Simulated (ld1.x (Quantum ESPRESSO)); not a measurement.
**Iodine: generating and testing a PAW potential**

Aim: build the potential from the settings below, then test how well it stands in for the atom: other configurations, scattering, ghost states and the plane-wave cutoff that it needs.

Method: ld1.x (Quantum ESPRESSO) 7.5, PBE, scalar-relativistic.

## 1. The design

The settings as typed:

| Item | Value |
| --- | --- |
| element | iodine (I, Z = 53) |
| type | PAW |
| frozen core | [Ar] 3d10 |
| valence charge | 25 |
| reference configuration | 4s2 4p6 4d10 5s2 5p5 |
| partial waves | 4s (bound): rcut 0.95, rcutus 1.10 bohr; 5s (bound): rcut 0.95, rcutus 1.10 bohr; 4p (bound): rcut 1.25, rcutus 1.55 bohr; 5p (bound): rcut 1.25, rcutus 1.55 bohr; 4d (bound): rcut 0.95, rcutus 1.30 bohr; 4d channel at -2.9 Ry: rcut 0.95, rcutus 1.30 bohr |
| local potential | all-electron potential smoothed inside 0.90 bohr (lloc = -2) |
| core correction | a·sin(br)/r model core inside 1.15 bohr |
| augmentation charge | BESSEL, radius 0.95 bohr |

The nodes and maxima of the atom's own shells, from an earlier all-electron run, set the scale for the radii.

All-electron outer shells of the reference configuration (PBE, scalar-relativistic, ld1.x):

| shell | level (eV) | outermost node (bohr) | outermost maximum (bohr) |
| --- | --- | --- | --- |
| 3p | -859.35 | 0.13 | 0.28 |
| 3d | -605.97 | – | 0.23 |
| 4s | -180.60 | 0.37 | 0.68 |
| 4p | -127.57 | 0.37 | 0.72 |
| 4d | -50.28 | 0.35 | 0.78 |
| 5s | -17.41 | 0.88 | 1.70 |
| 5p | -7.09 | 0.96 | 2.02 |

## 2. The generation run

File I.in:

```
 &input
   title='I', zed=53., rel=1, dft='PBE', iswitch=3,
   config='[Kr] 4d10 5s2 5p5',
   nld=3, rlderiv=1.70, eminld=-15.0, emaxld=5.0, deld=0.04
 /
 &inputp
   pseudotype=3, lpaw=.true., tm=.true., lloc=-2, rcloc=0.90,
   nlcc=.true., rcore=1.15,
   which_augfun='BESSEL', rmatch_augfun=0.95,
   file_pseudopw='I.UPF', file_wfcaegen='ae.wfc', file_wfcncgen='nc.wfc', file_beta='beta', file_chi='chi', file_wfcusgen='us.wfc'
 /
6
4S  1  0   2.00   0.00  0.95  1.10  0.0
5S  2  0   2.00   0.00  0.95  1.10  0.0
4P  2  1   6.00   0.00  1.25  1.55  0.0
5P  3  1   5.00   0.00  1.25  1.55  0.0
4D  3  2  10.00   0.00  0.95  1.30  0.0
4D  3  2   0.00  -2.90  0.95  1.30  0.0
 &test
   configts(1)='4s2 4p6 4d10 5s2 5p5'
 /
```

Started as:

```bash
$ ld1.x < I.in > I.out
```

The output, I.out (without the banner and most projector matrices):

```text
     Program LD1 v.7.5
     --------------------------- All-electron run ----------------------------

     I
     scalar relativistic calculation

     atomic number is 53.00
     dft =PBE   lsd =0 sic =0 latt =0  beta=0.20 tr2=1.0E-14
     Exchange-correlation= PBE
                           (   1   4   3   4   0   0   0)
     mesh =1247 r(mesh) =  99.95380 a.u. xmin = -7.00 dx = 0.01250
     1 Ry =  13.60569312 eV, c = 137.03599908

     n l     nl                  e(Ry)          e(Ha)          e(eV)
     1 0     1S 1( 2.00)     -2424.3583     -1212.1792    -32985.0753
     2 0     2S 1( 2.00)      -374.5694      -187.2847     -5096.2757
     2 1     2P 1( 6.00)      -336.1798      -168.0899     -4573.9590
     3 0     3S 1( 2.00)       -75.5998       -37.7999     -1028.5883
     3 1     3P 1( 6.00)       -63.1611       -31.5805      -859.3504
     4 0     4S 1( 2.00)       -13.2735        -6.6367      -180.5947
     4 1     4P 1( 6.00)        -9.3762        -4.6881      -127.5694
     3 2     3D 1(10.00)       -44.5378       -22.2689      -605.9680
     4 2     4D 1(10.00)        -3.6954        -1.8477       -50.2791
     5 0     5S 1( 2.00)        -1.2794        -0.6397       -17.4072
     5 1     5P 1( 5.00)        -0.5208        -0.2604        -7.0858

     final scf error:  6.9E-15 reached in  24 iterations

     Etot =  -14232.800439 Ry,   -7116.400219 Ha, -193647.115053 eV

     Ekin =   14939.887313 Ry,    7469.943657 Ha,  203267.522078 eV
     Encl =  -34438.631382 Ry,  -17219.315691 Ha, -468561.450163 eV
     Eh   =    5627.968328 Ry,    2813.984164 Ha,   76572.409982 eV
     Exc  =    -362.024698 Ry,    -181.012349 Ha,   -4925.596949 eV

     normalization and overlap integrals

     s(1S/1S) =  1.000000  <r> =   0.0272  <r2> =    0.0010  r(max) =   0.0175
     s(2S/2S) =  1.000000  <r> =   0.1172  <r2> =    0.0162  r(max) =   0.0995
     s(2P/2P) =  1.000000  <r> =   0.1025  <r2> =    0.0128  r(max) =   0.0794
     s(3S/3S) =  1.000000  <r> =   0.3141  <r2> =    0.1127  r(max) =   0.2843
     s(3P/3P) =  1.000000  <r> =   0.3121  <r2> =    0.1130  r(max) =   0.2807
     s(4S/4S) =  1.000000  <r> =   0.7400  <r2> =    0.6185  r(max) =   0.6820
     s(4P/4P) =  1.000000  <r> =   0.7920  <r2> =    0.7147  r(max) =   0.7169
     s(3D/3D) =  1.000000  <r> =   0.2886  <r2> =    0.0986  r(max) =   0.2327
     s(4D/4D) =  1.000000  <r> =   0.9213  <r2> =    0.9944  r(max) =   0.7825
     s(5S/5S) =  1.000000  <r> =   1.9657  <r2> =    4.3827  r(max) =   1.6984
     s(5P/5P) =  1.000000  <r> =   2.4752  <r2> =    7.0926  r(max) =   2.0233

     ------------------------ End of All-electron run ------------------------

     --------------------- Generating PAW atomic setup --------------------

      Generating local potential from pseudized AE potential:
      Matching radius rcloc =   0.9000
      Enforcing V''(0)=0 (lloc=-2)

      Local pseudo, rcloc= 0.909 Estimated cut-off energy=    37.76 Ry

      Computing core charge for nlcc:

       r > 1.15 : true rho core
       r < 1.15 : rho core = a sin(br)/r    a=   0.01  b=   2.55

      Integrated core pseudo-charge :   0.01
      Wfc-us  4S rcutus= 1.110  Estimated cut-off energy=    44.14 Ry
      Wfc-us  5S rcutus= 1.110  Estimated cut-off energy=    87.55 Ry
      Wfc-us  4P rcutus= 1.537  Estimated cut-off energy=    37.86 Ry
      Wfc-us  5P rcutus= 1.537  Estimated cut-off energy=    29.11 Ry
      Wfc-us  4D rcutus= 1.290  Estimated cut-off energy=    71.51 Ry
      Wfc-us  4D rcutus= 1.290  Estimated cut-off energy=    76.99 Ry

     Required augmentation: BESSEL   radius:    0.950000
     Suggested rho cutoff for augmentation: 108.70 Ry

     Estimated PAW energy = -902.970481 Ryd

     The PAW screened D coefficients
    26.82570    11.01119     0.00000     0.00000     0.00000     0.00000
    11.01119     4.52640     0.00000     0.00000     0.00000     0.00000
     0.00000     0.00000    -3.79638    -1.39226     0.00000     0.00000
     0.00000     0.00000    -1.39226     0.29008     0.00000     0.00000
     0.00000     0.00000     0.00000     0.00000    -1.29608    -0.70371
     0.00000     0.00000     0.00000     0.00000    -0.70371    -0.37926

     The PAW descreened D coefficients (US)
     3.56552     0.90515     0.00000     0.00000     0.00000     0.00000
     0.90515    -0.08954     0.00000     0.00000     0.00000     0.00000
     0.00000     0.00000    13.92319     5.72112     0.00000     0.00000
     0.00000     0.00000     5.72112     1.26089     0.00000     0.00000
     0.00000     0.00000     0.00000     0.00000     6.24629     3.67410
     0.00000     0.00000     0.00000     0.00000     3.67410     2.15951

     ------------------- End of pseudopotential generation -------------------

     [... the all-electron block is printed once more ...]


     Computing logarithmic derivative in   1.70912
     Computing logarithmic derivative in   1.70912
     Computing the partial wave expansion
     R is outside the sphere for l=    0 j= 0.00
     R is outside the sphere for l=    0 j= 0.00
     R is outside the sphere for l=    1 j= 0.00
     R is outside the sphere for l=    1 j= 0.00
     R is outside the sphere for l=    2 j= 0.00
     R is outside the sphere for l=    2 j= 0.00

     ---------------------- Testing the pseudopotential ----------------------

     I
     scalar relativistic calculation

     atomic number is 53.00   valence charge is 25.00
     dft = SLA  PW   PBX  PBC   lsd =0 sic =0 latt =0  beta=0.20 tr2=1.0E-14
     mesh =1247 r(mesh) =  99.95380 xmin = -7.00 dx = 0.01250

     n l     nl             e AE (Ry)        e PS (Ry)    De AE-PS (Ry)
     1 0     4S   1( 2.00)      -13.27346      -13.27299       -0.00047
     2 1     4P   1( 6.00)       -9.37618       -9.37566       -0.00052
     3 2     4D   1(10.00)       -3.69545       -3.69506       -0.00039
     2 0     5S   1( 2.00)       -1.27940       -1.27931       -0.00009
     3 1     5P   1( 5.00)       -0.52079       -0.52075       -0.00004

     eps = 2.7E-15  iter =  8

     Etot =  -14232.800439 Ry,   -7116.400219 Ha, -193647.115053 eV
     Etotps =  -902.970292 Ry,    -451.485146 Ha,  -12285.536697 eV

     Ekin =     762.075711 Ry,     381.037855 Ha,   10368.568259 eV
     Encl =   -1788.548708 Ry,    -894.274354 Ha,  -24334.444852 eV
     Ehrt =     485.528713 Ry,     242.764356 Ha,    6605.954666 eV
     Ecxc =    -362.026008 Ry,    -181.013004 Ha,   -4925.614770 eV
     (Ecc =      -0.001841 Ry,      -0.000921 Ha,      -0.025054 eV)

     ---------------------- End of pseudopotential test ----------------------
```

It took 2.6 s on 1 thread of Neoverse-N1, shared host. This counts the later configuration tests of the new file too.

All-electron and pseudo partial waves u(r) = r·R(r), from the program's wave files:

| r (bohr) | 4s AE | 4s PS |
| --- | --- | --- |
| 0.078 | 0.5183 | 0.4163 |
| 0.155 | -0.2546 | 0.8006 |
| 0.232 | -0.7798 | 1.1347 |
| 0.310 | -0.4944 | 1.4029 |
| 0.388 | 0.1395 | 1.5881 |
| 0.465 | 0.7284 | 1.6853 |
| 0.542 | 1.1305 | 1.7008 |
| 0.620 | 1.3325 | 1.6436 |
| 0.698 | 1.3703 | 1.5287 |
| 0.775 | 1.3011 | 1.3770 |
| 0.852 | 1.1730 | 1.2057 |
| 0.930 | 1.0178 | 1.0289 |
| 1.008 | 0.8596 | 0.8618 |
| 1.085 | 0.7132 | 0.7133 |
| 1.162 | 0.5829 | 0.5829 |
| 1.240 | 0.4694 | 0.4694 |
| 1.318 | 0.3743 | 0.3743 |
| 1.395 | 0.2971 | 0.2971 |
| 1.472 | 0.2344 | 0.2344 |
| 1.550 | 0.1834 | 0.1834 |
| 1.628 | 0.1428 | 0.1428 |
| 1.705 | 0.1112 | 0.1112 |
| 1.782 | 0.0863 | 0.0863 |
| 1.860 | 0.0666 | 0.0666 |
| 1.938 | 0.0513 | 0.0513 |
| 2.015 | 0.0395 | 0.0395 |

(Part 1 of 2 ends here.)
